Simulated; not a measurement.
# Ca3Zr2N: a trial structure relaxed, part 2 of 2

The task: take a trial cell of Ca3Zr2N to zero force and stress.

DFT PBE, scalar-relativistic, plane waves, PAW. The steps go on from the part before.

## Step 4: Spin check on a coarse mesh

Contents of input.yaml:

```yaml
crystal:
  lattice:
    - [5.9875107413, 0.0, 0.0]
    - [-2.9937553706, 5.1853364074, 0.0]
    - [0.0, 0.0, 5.7306501412]
  atoms:
    - { symbol: Ca, position: [0.5, 0.0, 0.5] }
    - { symbol: Ca, position: [0.5, 0.5, 0.5] }
    - { symbol: Ca, position: [0.0, 0.5, 0.5] }
    - { symbol: Zr, position: [0.3333333333, 0.6666666667, 0.0], spin: 1.0 }
    - { symbol: Zr, position: [0.6666666667, 0.3333333333, 0.0], spin: 1.0 }
    - { symbol: "N", position: [0.0, 0.0, 0.0] }
basis:
  ecutwfc: 420
kpoints:
  mp_grid: { grid: [3, 3, 4] }
hamiltonian:
  xc: pbe
scf:
  occupations: { method: gaussian, width: 0.1 }
  lower_state_search: "off"
output:
  forces: true
  stress: true
  eigenvalues: true
  populations: true
magnetization:
  spin_polarized: true
```

Command:

```sh
$ dft run input.yaml --threads 1 --pin off --max-ram 2560MiB --backend cpu --events-out ev --progress --plain --runs-dir out
```

Standard output, shortened:

```text
[...]
SCF converged after 47 iterations
Magnetization: 3.1990 μB (31.0995 up, 27.9005 down)
Absolute magnetization: 4.9859 μB (∫|ρ↑−ρ↓|, with the PAW one-centre terms)
Spin contamination: 0.5462 ħ² per cell (⟨S²⟩ above its minimum at these occupations)
Per-site moments (μB) at R_I (Å): [(0.08757559074025345, 1.2349240903933636), (0.08757559074025353, 1.2349240903933636), (0.08757559074025348, 1.2349240903933636), (1.091701155515734, 1.3803418351237025), (1.091701155515734, 1.3803418351237025), (-0.8750575033793088, 1.4259675120347244)]
Free energy (F): -14192.257562 eV
[...]
E sigma→0 (E₀):  -14192.243115 eV
Entropy (-TS):   -0.028895 eV (-4.816 meV/atom)
Fermi energy:    7.097127 eV
[...]
--- Forces (eV/Å), atoms counted from 1 ---
  atom   1  Ca     0.00000000     0.00000000     0.00000000
  atom   2  Ca     0.00000000     0.00000000     0.00000000
  atom   3  Ca     0.00000000     0.00000000     0.00000000
  atom   4  Zr     0.00000000    -0.00000000     0.00000000
  atom   5  Zr    -0.00000000     0.00000000     0.00000000
  atom   6  N      0.00000000    -0.00000000     0.00000000
[...]
--- Stress (GPa, compression-positive) ---
        0.702267      -0.000000       0.000000
       -0.000000       0.702267       0.000000
        0.000000       0.000000       1.330608
  P = ⅓ Tr σ = 0.9117 GPa (9.117 kbar)
--- Band table (eV; the first three rows and the last of 18) ---
[...]
--- Löwdin populations: 6 sites ---
  site symbol       q [e]    m [muB]
     0     Ca      8.8875     0.0681
     1     Ca      8.8875     0.0681
     2     Ca      8.8875     0.0681
     3     Zr     12.3598     1.6725
     4     Zr     12.3598     1.6725
     5      N      5.7613    -0.9398
  spilling = 0.031470 (of n_electrons = 59.000000)
```

It took 40 s on 1 thread of AMD EPYC 9R45 (Zen 5), shared host; peak memory 0.66 GiB.

Site by site:

| atom | moment in the atom's sphere (μB) | Löwdin electrons |
| --- | --- | --- |
| Ca1 | 0.09 | 8.89 |
| Ca2 | 0.09 | 8.89 |
| Ca3 | 0.09 | 8.89 |
| Zr4 | 1.09 | 12.36 |
| Zr5 | 1.09 | 12.36 |
| N6 | -0.88 | 5.76 |

The Löwdin counts miss 1.86 of the 59 electrons, which the atomic orbitals do not span, so they are no charges.

The same cell is solved with trial moments on Zr. The largest site moment that stays is 1.09 μB and the cell's total 3.20 μB. The workflow keeps spin only above 0.25 μB on a site, so spin is kept from here on.

## Step 5: Relaxation on the finer mesh

The end of the coarse run is made exact in the group found at a tolerance of 0.06 Å and reduced to its primitive cell.

Contents of input.yaml:

```yaml
crystal:
  lattice:
    - [5.9875107413, 0.0, 0.0]
    - [-2.9937553706, 5.1853364074, 0.0]
    - [0.0, 0.0, 5.7306501412]
  atoms:
    - { symbol: Ca, position: [0.5, 0.0, 0.5] }
    - { symbol: Ca, position: [0.5, 0.5, 0.5] }
    - { symbol: Ca, position: [0.0, 0.5, 0.5] }
    - { symbol: Zr, position: [0.3333333333, 0.6666666667, 0.0], spin: 1.2 }
    - { symbol: Zr, position: [0.6666666667, 0.3333333333, 0.0], spin: 1.2 }
    - { symbol: "N", position: [0.0, 0.0, 0.0], spin: -0.96 }
basis:
  ecutwfc: 420
kpoints:
  mp_grid: { grid: [6, 6, 8] }
hamiltonian:
  xc: pbe
scf:
  occupations: { method: gaussian, width: 0.1 }
output:
  forces: true
  stress: true
  eigenvalues: true
  populations: true
magnetization:
  spin_polarized: true
relax:
  adjacent_minimum: "off"
  f_tol: 0.01
  max_steps: 80
  cell: { stress_tol: 0.05 }
```

Command:

```sh
$ dft run input.yaml --threads 1 --pin off --max-ram 2560MiB --backend cpu --events-out ev --progress --plain --runs-dir out
```

Standard output:

```text
Warning: RAYON_NUM_THREADS=1 ignored (pool sized by the plan → 1); use --threads N
[... 10 set-up lines as earlier in the session ...]
Crystal: 6 atoms, lattice volume = 177.921 Å³
Basis set: ecut = 420 eV, 3457 PW (Γ), exchange–correlation on 90×90×80 points (8 copies of the dense FFT grid, shifted against one another)
Bands: 38, of which v1, the nominal top of the filled ones, is band 30 counted from 1 (29 counted from 0)
[... 1 set-up line as earlier in the session ...]
Space group: P6/mmm (ITA 191), of the structure as read, at distance tolerance 5.6e-5 Å
Magnetic group: BNS 191.233 (UNI 1463), of the structure as read, at distance tolerance 5.6e-5 Å
k-points: 35 of 288
[... 7 set-up lines as earlier in the session ...]
Initial density: superposition of atomic densities (chi_scale 0.1, normalization cell, long waves kept (reshape's long-wave potential 0.14 eV rms))
Starting moments: Σ|m| = 3.36 μB on 3 of 6 sites
[... 2 set-up lines as earlier in the session ...]
SCF iter   1: F=—  HF=-14190.632210 eV  |F-HF|=—  |Δ(HF+E_count)|=         —  Δρ=8.93e-2 (↑6.67e-2 ↓8.93e-2)  dr2=1.35e2  dr2_m=4.90e-1  M=1.764 μB ∫|m|=2.140 μB  β_m=0.30  ethr=3.10e-3  ⟨swp⟩=11.2  Hψ=15590  notcnv=0
Mixer restart at iter 1: flushing history
preconditioner: auto → Kerker (q_TF=auto, 2.270 Å⁻¹)  [metal: Δε(μ)=0.003 eV  Ē_g=2.484 eV  σ=0.100 eV  W_gap=0.02  n_scr=28 (ndim 8)  ℏωp=12.1 eV  f_vac=0.000  D(μ)=15.21/eV (n_scr^D=198)]
spin=Collinear: Kerker preconditioning applied to the charge; magnetization (m = ρ↑ − ρ↓) channel mixes plain (no charge-response kernel on spin).
SCF iter   2: F=—  HF=-14193.566086 eV  |F-HF|=—  |Δ(HF+E_count)|=    2.93e0  Δρ=2.25e-2 (↑2.25e-2 ↓2.19e-2)  dr2=1.46e1  dr2_m=2.66e-2  M=1.874 μB ∫|m|=3.164 μB  β_m=0.35  ethr=3.10e-3  ⟨swp⟩=5.6  Hψ=10631  notcnv=0  defer=69
SCF iter   3: F=—  HF=-14191.107901 eV  |F-HF|=—  |Δ(HF+E_count)|=    2.46e0  Δρ=1.18e-2 (↑1.17e-2 ↓1.18e-2)  dr2=3.11e0  dr2_m=2.14e-2  M=2.044 μB ∫|m|=3.329 μB  β_m=0.65  ethr=3.10e-3  ⟨swp⟩=4.8  Hψ=6840  notcnv=0  defer=89
SCF iter   4: F=—  HF=-14191.928934 eV  |F-HF|=—  |Δ(HF+E_count)|=   8.21e-1  Δρ=9.98e-3 (↑8.02e-3 ↓9.98e-3)  dr2=1.23e0  dr2_m=5.42e-3  M=2.420 μB ∫|m|=3.610 μB  β_m=0.72  ethr=3.10e-3  ⟨swp⟩=3.4  Hψ=4893  notcnv=0  defer=96
SCF iter   5: F=—  HF=-14192.265874 eV  |F-HF|=—  |Δ(HF+E_count)|=   3.37e-1  Δρ=5.59e-3 (↑4.19e-3 ↓5.59e-3)  dr2=5.00e-1  dr2_m=3.69e-3  M=2.523 μB ∫|m|=3.694 μB  β_m=0.86  ethr=2.08e-3  ⟨swp⟩=2.7  Hψ=3844  notcnv=0  defer=98
SCF iter   6: F=—  HF=-14192.257441 eV  |F-HF|=—  |Δ(HF+E_count)|=   8.43e-3  Δρ=2.92e-3 (↑1.34e-3 ↓2.92e-3)  dr2=7.36e-2  dr2_m=4.55e-3  M=2.613 μB ∫|m|=3.872 μB  β_m=0.93  ethr=8.47e-4  ⟨swp⟩=3.4  Hψ=4319  notcnv=0  defer=103
SCF iter   7: F=—  HF=-14192.274624 eV  |F-HF|=—  |Δ(HF+E_count)|=         —  Δρ=3.09e-3 (↑2.62e-3 ↓3.09e-3)  dr2=1.34e-2  dr2_m=1.26e-2  M=2.655 μB ∫|m|=4.177 μB  β_m=0.93  ethr=1.25e-4  ⟨swp⟩=2.0  Hψ=3129  notcnv=0  defer=101
Mixer restart at iter 7: flushing history
SCF iter   8: F=—  HF=-14192.278205 eV  |F-HF|=—  |Δ(HF+E_count)|=   3.58e-3  Δρ=2.48e-3 (↑2.48e-3 ↓1.95e-3)  dr2=1.95e-3  dr2_m=7.75e-3  M=2.670 μB ∫|m|=4.370 μB  β_m=0.96  ethr=2.26e-5  ⟨swp⟩=2.7  Hψ=3773  notcnv=0  defer=101
SCF iter   9: F=—  HF=-14192.284080 eV  |F-HF|=—  |Δ(HF+E_count)|=   5.87e-3  Δρ=1.62e-3 (↑1.41e-3 ↓1.62e-3)  dr2=7.75e-4  dr2_m=3.57e-3  M=2.694 μB ∫|m|=4.556 μB  β_m=0.98  ethr=3.31e-6  ⟨swp⟩=3.7  Hψ=4989  notcnv=0  defer=102
SCF iter  10: F=—  HF=-14192.287234 eV  |F-HF|=—  |Δ(HF+E_count)|=   3.15e-3  Δρ=5.95e-4 (↑5.95e-4 ↓5.50e-4)  dr2=6.44e-4  dr2_m=4.99e-4  M=2.726 μB ∫|m|=4.738 μB  β_m=0.99  ethr=1.31e-6  ⟨swp⟩=4.1  Hψ=5461  notcnv=0  defer=100
SCF iter  11: F=—  HF=-14192.287705 eV  |F-HF|=—  |Δ(HF+E_count)|=   4.71e-4  Δρ=2.65e-4 (↑1.05e-4 ↓2.65e-4)  dr2=2.76e-4  dr2_m=2.79e-5  M=2.746 μB ∫|m|=4.813 μB  β_m=1.00  ethr=1.09e-6  ⟨swp⟩=3.1  Hψ=4000  notcnv=0  defer=95
SCF iter  12: F=—  HF=-14192.287839 eV  |F-HF|=—  |Δ(HF+E_count)|=   1.34e-4  Δρ=1.13e-4 (↑1.13e-4 ↓7.08e-5)  dr2=2.05e-5  dr2_m=8.28e-6  M=2.751 μB ∫|m|=4.830 μB  β_m=1.00  ethr=4.67e-7  ⟨swp⟩=2.6  Hψ=3653  notcnv=0  defer=91
SCF iter  13: F=—  HF=-14192.287866 eV  |F-HF|=—  |Δ(HF+E_count)|=   2.76e-5  Δρ=2.86e-5 (↑2.86e-5 ↓1.71e-5)  dr2=6.25e-6  dr2_m=2.94e-7  M=2.753 μB ∫|m|=4.842 μB  β_m=1.00  ethr=3.47e-8  ⟨swp⟩=3.4  Hψ=4395  notcnv=0  defer=92
SCF iter  14: F=—  HF=-14192.287869 eV  |F-HF|=—  |Δ(HF+E_count)|=   2.20e-6  Δρ=6.06e-6 (↑6.01e-6 ↓6.06e-6)  dr2=2.37e-7  dr2_m=2.95e-8  M=2.753 μB ∫|m|=4.842 μB  β_m=1.00  ethr=1.06e-8  ⟨swp⟩=2.4  Hψ=3376  notcnv=0  defer=92
SCF iter  15: F=—  HF=-14192.287869 eV  |F-HF|=—  |Δ(HF+E_count)|=   2.67e-7  Δρ=3.77e-6 (↑3.77e-6 ↓2.75e-6)  dr2=1.43e-7  dr2_m=3.88e-9  M=2.753 μB ∫|m|=4.843 μB  β_m=1.00  ethr=4.02e-10  ⟨swp⟩=2.8  Hψ=3677  notcnv=0  defer=92
iter 16 did not close the SCF: its close was put off until two iterations running show no level that it waits for move by more than its bar (scf_convergence_deferred on its scf_iter line)
SCF iter  16: F=-14192.287869 eV  HF=-14192.287869 eV  |F-HF|=6.71e-9  |Δ(HF+E_count)|=   7.58e-8  Δρ=1.15e-6 (↑1.00e-6 ↓1.15e-6)  dr2=1.41e-8  dr2_m=3.10e-10  M=2.753 μB ∫|m|=4.842 μB  β_m=1.00  ethr=1.69e-10  ⟨swp⟩=14.4  Hψ=13352  notcnv=0
iter 17 did not close the SCF: its close was put off until two iterations running show no level that it waits for move by more than its bar (scf_convergence_deferred on its scf_iter line)
SCF iter  17: F=-14192.287869 eV  HF=-14192.287869 eV  |F-HF|=1.27e-11  |Δ(HF+E_count)|=   6.71e-9  Δρ=2.61e-7 (↑2.12e-7 ↓2.61e-7)  dr2=5.67e-10  dr2_m=3.02e-11  M=2.753 μB ∫|m|=4.842 μB  β_m=1.00  ethr=2.39e-11  ⟨swp⟩=1.5  Hψ=6316  notcnv=0
SCF iter  18: F=-14192.287869 eV  HF=-14192.287869 eV  |F-HF|=4.37e-11  |Δ(HF+E_count)|=  4.64e-10  Δρ=1.24e-7 (↑8.67e-8 ↓1.24e-7)  dr2=2.98e-11  dr2_m=1.17e-11  M=2.753 μB ∫|m|=4.842 μB  ethr=1.00e-12  ⟨swp⟩=1.0  Hψ=6314  notcnv=0
SCF 1 converged in 18 iterations: F = -14192.287869 eV  dr2 = 2.98e-11
relax step   1: F+E_penalty+E_count = -14192.28786898 eV  Δ(F+E_penalty+E_count) = +0.000e0 eV  max|allowed force component| = 2.313e-17 eV/Å  Δτ_max = 0.0000 Å  P = +1.023 GPa  Ω = 177.921 Å³  (18 SCF iters, dr2 threshold 1.00e-7 eV, accepted)
[... 22 lines left out ...]
relax step   2: F+E_penalty+E_count = -14192.30950877 eV  Δ(F+E_penalty+E_count) = -2.164e-2 eV  max|allowed force component| = 2.467e-17 eV/Å  Δτ_max = 0.0000 Å  P = +0.146 GPa  Ω = 183.810 Å³  energy of the carried Pulay correction = -1.937e-3 eV  (11 SCF iters, dr2 threshold 6.00e-7 eV, accepted)
[... 16 lines left out ...]
relax step   3: F+E_penalty+E_count = -14192.31081090 eV  Δ(F+E_penalty+E_count) = -1.302e-3 eV  max|allowed force component| = 6.168e-18 eV/Å  Δτ_max = 0.0000 Å  P = +0.032 GPa  Ω = 185.246 Å³  energy of the carried Pulay correction = -2.405e-3 eV  (8 SCF iters, dr2 threshold 1.63e-7 eV, accepted)
[... 14 lines left out ...]
relax step   4: F+E_penalty+E_count = -14192.31081823 eV  Δ(F+E_penalty+E_count) = -7.329e-6 eV  max|allowed force component| = 2.274e-17 eV/Å  Δτ_max = 0.0000 Å  P = +0.000 GPa  Ω = 185.741 Å³  energy of the carried Pulay correction = -2.565e-3 eV  (8 SCF iters, dr2 threshold 1.22e-8 eV, accepted)
[... 15 lines left out ...]
relax step   5: F+E_penalty+E_count = -14192.31395947 eV  Δ(F+E_penalty+E_count) = -3.141e-3 eV  max|allowed force component| = 1.812e-17 eV/Å  Δτ_max = 0.0000 Å  P = +0.024 GPa  Ω = 185.741 Å³  stress off target by 2.40e-2 GPa  SCF on the basis re-selected at this cell (its energy is not comparable with the rows above)  (10 SCF iters)
basis re-selected at this cell: Δ(F+E_penalty+E_count) = -3.141e-3 eV, ΔP = +0.024 GPa vs the last step (what re-selecting the basis moved, of the pressure what is left beyond the Pulay correction that the steps carried, after the strain that the cell walked since its last selection, with what the two solves' SCF thresholds leave and, on support functions, any second-order correction that the steps lacked; it is no measure of the basis error at this ecutwfc). This SCF's stress stands 2.40e-2 GPa from its target on what of the cell is left free (relax.cell.stress_tol is 5.00e-2 GPa) and its largest allowed force component is 1.81e-17 eV/Å (relax.f_tol is 1.00e-2 eV/Å): within both
an SCF from ferrimagnetic starting moments (0.00, 0.00, 0.00, -1.20, 1.20, -0.96 Bohr magnetons, atom by atom) was not made, so that it is not known whether that order lies lower: the deck asks for what bars it, or types moments that do (magnetization.spin_polarized, in the input reference, names some of the keys), or the run goes by scf.lower_state_search: light, the default, which as a rule tries one only behind a close that has lost an order of both signs, or on which an open d or half-filled 4f shell of a PAW file has lost a moment that was set nearer to Hund's than to what is left; or, under a Hubbard U, one that names an f shell that the input leaves bare beside given moments, or a larger moment for a shell of low spin that is given one. standard, with a start from the atoms, tries one behind each close (in a relaxation, ahead of its steps or at their end). To set out from that order, type those moments (crystal.atoms[].spin; where shells were raised to Hund's moment, beside crystal.symmetry.detect: false) under scf.lower_state_search: light. The bands of the close that named these starting moments, or of the one ahead of a search that led to it (under cold or Methfessel-Paxton smearing those of the Gaussian ahead of it) read a cost of +72.79 meV for the turn to them, carried on from a small turn (+72.79 by the pairs of d shells alone)
SCF converged after 10 iterations
Magnetization: 2.7868 μB (30.8934 up, 28.1066 down)
Absolute magnetization: 5.1645 μB (∫|ρ↑−ρ↓|, with the PAW one-centre terms)
Spin contamination: 0.8418 ħ² per cell (⟨S²⟩ above its minimum at these occupations)
Per-site moments (μB) at R_I (Å): [(0.07055204897527259, 1.2510270521518343), (0.07055204897527244, 1.2510270521518343), (0.07055204897527255, 1.2510270521518343), (1.0873911550098765, 1.402607177818821), (1.0873911550098765, 1.402607177818821), (-1.1635785102873588, 1.444561610646731)]
Free energy (F): -14192.313959 eV
Harris-Foulkes:  -14192.313959 eV  (|F-HF|=3.64e-12)
Internal energy: -14192.286789 eV  (E = F + TS)
E sigma→0 (E₀):  -14192.300374 eV
Entropy (-TS):   -0.027171 eV (-4.528 meV/atom)
Fermi energy:    6.712900 eV
--- Per-component energies (eV) ---
  E_band       = -828.145318
  E_kinetic    = 1613.529124
  E_local      = -4550.868039  (includes V_loc(G=0)·N_el)
  E_nonlocal   = 404.048965
  E_hartree    = 1519.055837
  E_xc         = -786.390370
  E_vxc        = -960.037342  (∫ρ·V_xc dr)
  E_paw        = -8609.611910  (= ΣΔE_a)
  E_vpaw       = -372.929820  (= ΣTr[D̂ρ^β])
  E_aug_tail   = 0.000106  (compensation charges beyond the density's cutoff)
  E_ewald      = -3782.050501
  E_smearing   = -0.027171  (= −TS)
  E_closure    = 0.000000  (closes the sum)
  Σ components = -14192.313959   (vs F -14192.313959, Δ=0.00e0)
--- Forces (eV/Å), atoms counted from 1 ---
  atom   1  Ca    -0.00000000     0.00000000     0.00000000
  atom   2  Ca     0.00000000    -0.00000000     0.00000000
  atom   3  Ca     0.00000000     0.00000000     0.00000000
  atom   4  Zr     0.00000000    -0.00000000     0.00000000
  atom   5  Zr    -0.00000000     0.00000000     0.00000000
  atom   6  N      0.00000000    -0.00000000     0.00000000
  max |Σ_I F_I| component: 2.31e-18 eV/Å
--- Stress (GPa, compression-positive) ---
        0.023962      -0.000000       0.000000
       -0.000000       0.023962       0.000000
        0.000000       0.000000       0.023173
  P = ⅓ Tr σ = 0.0237 GPa (0.237 kbar)
--- Band table (eV; the first three rows and the last of 70) ---
  k-point 0 ↑: bands = ["-42.8657", "-42.8426", "-34.8365", "-34.6868", "-34.6868", "-21.0201", "-21.0201", "-20.8736", "-20.8736", "-20.8180", "-20.7764", "-16.4621", "-16.1459", "-16.1459", "-15.7531", "-15.6612", "-15.6191", "-15.6191", "-15.4508", "-15.4508", "-4.2460", "2.6585", "5.1494", "5.4067", "5.4067", "6.0146", "6.0146", "6.2956", "6.3892", "6.4271", "6.5662", "6.5662", "6.7335", "6.8556", "6.8556", "7.3700", "7.3700", "7.9766"]
[... 3 lines left out ...]
--- Relaxed structure (4 steps of the walk, 4 accepted, 1 SCFs on fresh bases) ---
  F+E_penalty+E_count = -14192.31395947 eV   max|allowed force component| = 1.812e-17 eV/Å   (the final SCF, on the basis selected at the relaxed cell)
  cell:  # Å, volume = 185.7415 Å³
    - [6.065585707402833, -2.924403802833309e-11, 0.0]
    - [-3.032792853676091, 5.252951311457281, 0.0]
    - [0.0, 0.0, 5.82951892118922]
  atoms:
    - { symbol: Ca, position: [0.5, 4.0389678347315804e-28, 0.49999999999999994] }
    - { symbol: Ca, position: [0.5, 0.49999999999999994, 0.49999999999999994] }
    - { symbol: Ca, position: [-2.7755575615628914e-17, 0.5, 0.49999999999999994] }
    - { symbol: Zr, position: [0.3333333333333333, 0.6666666666666667, 0.0] }
    - { symbol: Zr, position: [0.6666666666666666, 0.3333333333333333, 0.0] }
    - { symbol: N, position: [-5.7834119457954146e-36, -3.881839333082824e-35, 0.0] }
--- Löwdin populations: 6 sites ---
  site symbol       q [e]    m [muB]
     0     Ca      8.9289     0.0771
     1     Ca      8.9289     0.0771
     2     Ca      8.9289     0.0771
     3     Zr     12.3437     1.6329
     4     Zr     12.3437     1.6329
     5      N      5.7184    -1.2442
  spilling = 0.030636 (of n_electrons = 59.000000)
```

It took 79 s on 1 thread of AMD EPYC 9R45 (Zen 5), shared host; peak memory 0.74 GiB.

Step by step:

| step | E - E(step 1) (eV/cell) | largest force component (eV/Å) | pressure (GPa) | volume (Å³) |
| --- | --- | --- | --- | --- |
| 1 | 0.0000 | 0.0000 | 1.02 | 177.92 |
| 2 | -0.0216 | 0.0000 | 0.15 | 183.81 |
| 3 | -0.0229 | 0.0000 | 0.03 | 185.25 |
| 4 | -0.0229 | 0.0000 | 0.00 | 185.74 |
| 5 | -0.0261 | 0.0000 | 0.02 | 185.74 |

Step 1 is the start. Step 5 repeats the geometry before it on a plane-wave basis chosen anew for that cell, so its energy need not be comparable with the rows above.

|  | before | after | change |
| --- | --- | --- | --- |
| a (Å) | 5.988 | 6.066 | +1.3 % |
| b (Å) | 5.988 | 6.066 | +1.3 % |
| c (Å) | 5.731 | 5.830 | +1.7 % |
| volume (Å³/atom) | 29.65 | 30.96 | +4.4 % |
| shortest distance (Å) | 2.994 | 3.033 | +1.3 % |
| space group (0.01 Å) | P6/mmm | P6/mmm | same |

The run keeps the 24 symmetry operations of the start, so it could not have lowered the symmetry.

Site by site:

| atom | moment in the atom's sphere (μB) | Löwdin electrons |
| --- | --- | --- |
| Ca1 | 0.07 | 8.93 |
| Ca2 | 0.07 | 8.93 |
| Ca3 | 0.07 | 8.93 |
| Zr4 | 1.09 | 12.34 |
| Zr5 | 1.09 | 12.34 |
| N6 | -1.16 | 5.72 |

The Löwdin counts miss 1.81 of the 59 electrons, which the atomic orbitals do not span, so they are no charges.

## Step 6: Outcome

This closing draws on all 2 parts. Changes of volume or cell count from the first structure of part 1.

| quantity | value |
| --- | --- |
| symmetry at the end (tolerance 0.05 Å) | space group P6/mmm (No. 191) |
| conventional cell | a = 6.066 Å, b = 6.066 Å, c = 5.830 Å, α = 90.00°, β = 90.00°, γ = 120.00° |
| volume | 30.96 Å³/atom |
| energy over the elements (uncorrected; H, N, O, F and Cl as molecules) | +1.66 eV/atom |
| gap on the mesh | none (metal) |
| total moment | 2.79 μB/cell |

**Reading.** The space group P6/mmm (No. 191) is kept, and the volume per atom grows by 57.8 % from the first guess. With a positive formation energy it can't be a ground state. No finished test with a distortion of lower symmetry is shown, so the end may be a saddle point. Other magnetic orders were not searched.
